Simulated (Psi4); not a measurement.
# MP3/6-31G(d) (spherical functions) run of Si2H4F2 (SMILES F[SiH2][SiH2]F)

What is the vertical singlet–triplet gap of Si2H4F2 at MP3/6-31G* (spherical functions)? 

The results are computed with Psi4 1.11.

1 further run of the same task is left out (set aside as unsound or not needed).

**1. The molecule**

The species is Si2H4F2 (8 atoms), meant as a singlet with charge 0. SMILES: `F[SiH2][SiH2]F`. Geometry: relaxed at PBE0-D4/def2-TZVP. This is one conformer, not always the lowest.

Bond lengths: F1–Si2 1.605 Å, Si2–Si3 2.350 Å, Si3–F4 1.605 Å, Si2–H5 1.485 Å, Si2–H6 1.487 Å, Si3–H7 1.487 Å, Si3–H8 1.485 Å. Some angles: F1–Si2–Si3 110.4°, Si2–Si3–F4 110.4°, F1–Si2–H5 108.0°, F1–Si2–H6 108.1°, Si3–Si2–H5 111.7°, Si3–Si2–H6 109.2°, Si2–Si3–H7 109.2°, Si2–Si3–H8 111.7°, F4–Si3–H7 108.1°, F4–Si3–H8 108.0°.

**2. A single-point energy at MP3/6-31G(d) (spherical functions)**

input.inp reads:

```
memory 2200 MB

molecule geom {
  0 1
  F
  Si 1 r2
  Si 2 r3 1 a3
  F 3 r4 2 a4 1 d4
  H 2 r5 1 a5 3 d5
  H 2 r6 5 a6 1 d6
  H 3 r7 4 a7 2 d7
  H 3 r8 7 a8 4 d8

  r2 = 1.604767
  r3 = 2.349795
  a3 = 110.37254
  r4 = 1.604801
  a4 = 110.37389
  d4 = 69.08474
  r5 = 1.485348
  a5 = 108.04679
  d5 = 122.43957
  r6 = 1.48738
  a6 = 109.31878
  d6 = -117.38206
  r7 = 1.487365
  a7 = 108.06599
  d7 = -119.37581
  r8 = 1.485256
  a8 = 109.31945
  d8 = 117.36461
  units angstrom
  symmetry c1
}

set {
  basis 6-31G*
  puream true
  e_convergence 1e-09
  d_convergence 1e-08
  scf_type pk
  num_frozen_docc 12
  mp_type conv
}

energy_value, wavefunction = energy("mp3", return_wfn=True)
print_variables()
```

On the command line:

```console
$ psi4 input.inp input.out -n 1
```

input.out, shortened:

```text
[...]
  Running in c1 symmetry.
[...]
  Nuclear repulsion =  221.605023149629432
[...]
  Multiplicity = 1
[...]
  Nalpha       = 25
  Nbeta        = 25
[...]
    Number of basis functions: 72
[...]
   @RHF iter   1:  -779.06072964591363   -1.00559e+00   5.63519e-03 DIIS/ADIIS
[...]
   @RHF iter  10:  -779.14077017318357   -2.38742e-12   5.99132e-09 DIIS
[...]
    Orbital Energies [Eh]
    ---------------------
    Doubly Occupied:
       1A    -68.808804     2A    -68.808787     3A    -26.285045
       4A    -26.285030     5A     -6.167494     6A     -6.167359
       7A     -4.274118     8A     -4.274039     9A     -4.272686
      10A     -4.272682    11A     -4.272653    12A     -4.272033
      13A     -1.581337    14A     -1.580821    15A     -0.791446
      16A     -0.750474    17A     -0.667644    18A     -0.665475
      19A     -0.662391    20A     -0.658651    21A     -0.646364
      22A     -0.601061    23A     -0.496768    24A     -0.490418
      25A     -0.417075
[...]
  @RHF Final Energy:  -779.14077017318357
   => Energetics <=
    Nuclear Repulsion Energy =            221.6050231496294316
    One-Electron Energy =               -1525.1502734207208505
    Two-Electron Energy =                 524.4044800979078218
    Total Energy =                       -779.1407701731835687
[...]
 Multipole Moments:
 ------------------------------------------------------------------------------------
     Multipole            Electronic (a.u.)      Nuclear  (a.u.)        Total (a.u.)
 ------------------------------------------------------------------------------------
 L = 1.  Multiply by 2.5417464519 to convert [e a0] to [Debye]
 Dipole X            :          2.5655950           -3.0426810           -0.4770860
 Dipole Y            :         -1.2976107            1.5388745            0.2412638
 Dipole Z            :         -3.4944110            4.1438687            0.6494577
 Magnitude           :                                                    0.8411983
[...]
	SCS-MP2 Total Energy (a.u.)        :  -779.62856731394299
	SOS-MP2 Total Energy (a.u.)        :  -779.62435951274028
[...]
	SOS-PI-MP2 Total Energy (a.u.)     :  -779.66155869270619
[...]
	MP2 Total Energy (a.u.)            :  -779.63698291634830
[...]
	SCS-MP3 Total Energy (a.u.)        :  -779.63294651496653
[...]
	MP3 Total Energy (a.u.)            :  -779.65449972044269
[...]
```

Run time: 4.5 s. Hardware: 1 thread of Intel Xeon Platinum 8488C (Sapphire Rapids), shared host; peak memory 0.36 GiB.

**3. The triplet, same level**

f2h4si2.json reads:

```json
{
  "schema_name": "qcschema_input",
  "schema_version": 1,
  "molecule": {
    "schema_name": "qcschema_molecule",
    "schema_version": 2,
    "symbols": ["F", "Si", "Si", "F", "H", "H", "H", "H"],
    "geometry": [-3.65624211, 2.27863176, -0.51872982, -0.67614401, 2.13180004, 0.0234326, 0.67765579, -2.09684011, 0.08333692, 0.53101304, -3.29190291, -2.70004069, 0.64269585, 3.61731375, -1.95964599, -0.18859467, 3.29511544, 2.53525657, 3.35388593, -2.19964121, 0.93617032, -0.90158833, -3.66965916, 1.78919269],
    "molecular_charge": 0,
    "molecular_multiplicity": 3,
    "fix_symmetry": "c1",
    "fix_com": true,
    "fix_orientation": true
  },
  "driver": "energy",
  "model": {
    "method": "mp3",
    "basis": "6-31G*"
  },
  "keywords": {
    "reference": "uhf",
    "puream": true,
    "e_convergence": 1e-09,
    "d_convergence": 1e-08,
    "scf_type": "pk",
    "num_frozen_docc": 12,
    "maxiter": 100,
    "mp_type": "conv"
  }
}
```

On the command line:

```console
$ psi4 --qcschema f2h4si2.json -n 1 --memory 2200MB
```

stdout, shortened:

```text
[...]
  Running in c1 symmetry.
[...]
  Nuclear repulsion =  221.605032025805230
[...]
  Multiplicity = 3
[...]
  Nalpha       = 26
  Nbeta        = 24
[...]
    Number of basis functions: 72
[...]
   @UHF iter   1:  -778.80693859424332   -7.51799e-01   5.87424e-03 ADIIS/DIIS
[...]
   @UHF iter  16:  -778.90923141511780   -1.59162e-12   6.17356e-09 DIIS
[...]
   @S^2 Observed:                2.005672596E+00
[...]
  @UHF Final Energy:  -778.90923141511780
   => Energetics <=
    Nuclear Repulsion Energy =            221.6050320258052295
    One-Electron Energy =               -1523.6742394754255656
    Two-Electron Energy =                 523.1599760345025061
    Total Energy =                       -778.9092314151178016
  UHF NO Occupations:
  HONO-2 :   24  A 1.9988054
  HONO-1 :   25  A 1.0000000
[...]
 Multipole Moments:
 ------------------------------------------------------------------------------------
     Multipole            Electronic (a.u.)      Nuclear  (a.u.)        Total (a.u.)
 ------------------------------------------------------------------------------------
 L = 1.  Multiply by 2.5417464519 to convert [e a0] to [Debye]
 Dipole X            :         25.8772186          -25.1994979            0.6777207
 Dipole Y            :          7.8143707           -7.5868725            0.2274982
 Dipole Z            :         24.8942099          -24.1731877            0.7210221
 Magnitude           :                                                    1.0153491
[...]
	SCS-MP2 Total Energy (a.u.)        :  -779.39751431389186
	SOS-MP2 Total Energy (a.u.)        :  -779.39083694424960
[...]
	SOS-PI-MP2 Total Energy (a.u.)     :  -779.42788352341358
[...]
	MP2 Total Energy (a.u.)            :  -779.41086905317627
[...]
	SCS-MP3 Total Energy (a.u.)        :  -779.40115172078754
[...]
	MP3 Total Energy (a.u.)            :  -779.42541868075875
[...]
```

The result, in JSON:

```text
{
 "driver": "energy",
 "model": {
  "method": "mp3",
  "basis": "6-31G*"
 },
 "success": true,
 "return_result": -779.4254186807588,
 "properties": {
  "calcinfo_nbasis": 72,
  "calcinfo_nmo": 72,
  "calcinfo_nalpha": 26,
  "calcinfo_nbeta": 24,
  "calcinfo_natom": 8,
  "nuclear_repulsion_energy": 221.60503202580523,
  "return_energy": -779.4254186807588,
  "scf_one_electron_energy": -1523.6742394754256,
  "scf_two_electron_energy": 523.1599760345025,
  "scf_dipole_moment": [0.6777207064172792, 0.2274982288064642, 0.7210221497346616],
  "scf_total_energy": -778.9092314151178,
  "scf_iterations": 16,
  "mp2_same_spin_correlation_energy": -0.1311718464186659,
  "mp2_opposite_spin_correlation_energy": -0.3704657916398594,
  "mp2_singles_energy": 0.0,
  "mp2_doubles_energy": -0.5016376380585252,
  "mp2_correlation_energy": -0.5016376380584688,
  "mp2_total_energy": -779.4108690531763
 }
}
```

It took 6 s on 1 thread of Intel Xeon Platinum 8488C (Sapphire Rapids), shared host; peak memory 0.38 GiB.

**4. Summary of results**

At MP3/6-31G* (spherical functions), 12 core orbitals frozen:

| quantity | value |
| --- | --- |
| singlet: total energy | -779.65450 Eh |
| singlet: HOMO energy (Hartree–Fock orbitals) | -11.35 eV |
| singlet: LUMO energy (Hartree–Fock orbitals) | 2.67 eV |
| singlet: HOMO–LUMO gap (Hartree–Fock orbitals) | 14.02 eV |
| singlet: correlation energy (12 core orbitals frozen) | -513.7 mEh |
| triplet: total energy | -779.42542 Eh |
| triplet: HOMO energy (Hartree–Fock orbitals) (highest over α and β) | -4.60 eV |
| triplet: LUMO energy (Hartree–Fock orbitals) (lowest over α and β) | -2.74 eV |
| triplet: correlation energy (12 core orbitals frozen) | -516.2 mEh |
| triplet: ⟨S²⟩ of the reference determinant | 2.006 |
| vertical energy of the triplet above the singlet | 6.234 eV |

**Reading.** At this shape the triplet lies 6.23 eV (601 kJ/mol) above the singlet.
